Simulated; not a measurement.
**AlGa3Sb4: a trial structure relaxed**

The task: take a trial cell of AlGa3Sb4 to zero force and stress.

Computed with an electronic-structure code (DFT PBE, scalar-relativistic, plane waves, PAW, unless a step's input says otherwise).

## 1. The structure to begin with

Symmetry: P-43m, No. 215, cubic system. The conventional cell has a = 5.765 Å, b = 5.765 Å, c = 5.765 Å, α = 90.00°, β = 90.00°, γ = 90.00°. Al (site symmetry -43m) is surrounded by 4 Sb at 2.50 Å. Ga (site symmetry -42m) is surrounded by 4 Sb at 2.50 Å. Around Sb (site symmetry 3m) lie 3 Ga at 2.50 Å and 1 Al at 2.50 Å.

As a file:

```
Al Ga Sb
1.0
     5.76549    0.00000    0.00000
     0.00000    5.76549    0.00000
     0.00000    0.00000    5.76549
Al Ga Sb
1 3 4
Direct
  0.00000 0.00000 0.00000
  0.50000 0.00000 0.50000
  0.50000 0.50000 0.00000
  0.00000 0.50000 0.50000
  0.75000 0.25000 0.25000
  0.75000 0.75000 0.75000
  0.25000 0.25000 0.75000
  0.25000 0.75000 0.25000
```

The start is an ordering of an alloy on its end members' structure types: elements ordered on the sites of the AlSb type, Al/Ga on Al (P-43m, No. 215).

## 2. Probe: one point on a coarse mesh

Input file input.yaml:

```yaml
crystal:
  lattice:
    - [5.76548576, 0.0, 0.0]
    - [0.0, 5.76548576, 0.0]
    - [0.0, 0.0, 5.76548576]
  atoms:
    - { symbol: Al, position: [0.0, 0.0, 0.0] }
    - { symbol: Ga, position: [0.5, 0.0, 0.5] }
    - { symbol: Ga, position: [0.5, 0.5, 0.0] }
    - { symbol: Ga, position: [0.0, 0.5, 0.5] }
    - { symbol: Sb, position: [0.75, 0.25, 0.25] }
    - { symbol: Sb, position: [0.75, 0.75, 0.75] }
    - { symbol: Sb, position: [0.25, 0.25, 0.75] }
    - { symbol: Sb, position: [0.25, 0.75, 0.25] }
basis:
  ecutwfc: 420
kpoints:
  mp_grid: { grid: [4, 4, 4] }
hamiltonian:
  xc: pbe
scf:
  occupations: { method: gaussian, width: 0.1 }
  lower_state_search: "off"
output:
  forces: true
  stress: true
  eigenvalues: true
```

Run with:

```
dft run input.yaml --threads 1 --pin off --max-ram 2560MiB --backend cpu --events-out ev --progress --plain --runs-dir out
```

Output, shortened:

```text
[...]
SCF converged after 7 iterations
Free energy (F): -37823.652464 eV
[...]
E sigma→0 (E₀):  -37823.652464 eV
Entropy (-TS):   -0.000000 eV (-0.000 meV/atom)
Fermi energy:    10.109299 eV
[...]
--- Forces (eV/Å), atoms counted from 1 ---
  atom   1  Al     0.00000000     0.00000000     0.00000000
  atom   2  Ga     0.00000000    -0.00000000     0.00000000
  atom   3  Ga     0.00000000    -0.00000000    -0.00000000
  atom   4  Ga     0.00000000    -0.00000000    -0.00000000
  atom   5  Sb    -0.03135926     0.03135926     0.03135926
  atom   6  Sb    -0.03135926    -0.03135926    -0.03135926
  atom   7  Sb     0.03135926     0.03135926    -0.03135926
  atom   8  Sb     0.03135926    -0.03135926     0.03135926
[...]
--- Stress (GPa, compression-positive) ---
       17.594815      -0.000000       0.000000
       -0.000000      17.594815      -0.000000
        0.000000      -0.000000      17.594815
  P = ⅓ Tr σ = 17.5948 GPa (175.948 kbar)
--- Band table (eV; the first three rows and the last of 10) ---
[...]
```

Wall time 15 s (1 thread of Intel Xeon Platinum 8259CL at 2.50GHz (Skylake/Cascade Lake), shared host); peak memory 0.48 GiB.

The probe gives pressure 17.6 GPa, largest force 0.05 eV/Å, gap on this mesh 0.61 eV. A guess like this is first relaxed loosely on the coarse mesh.

[end of part 1 of 3]
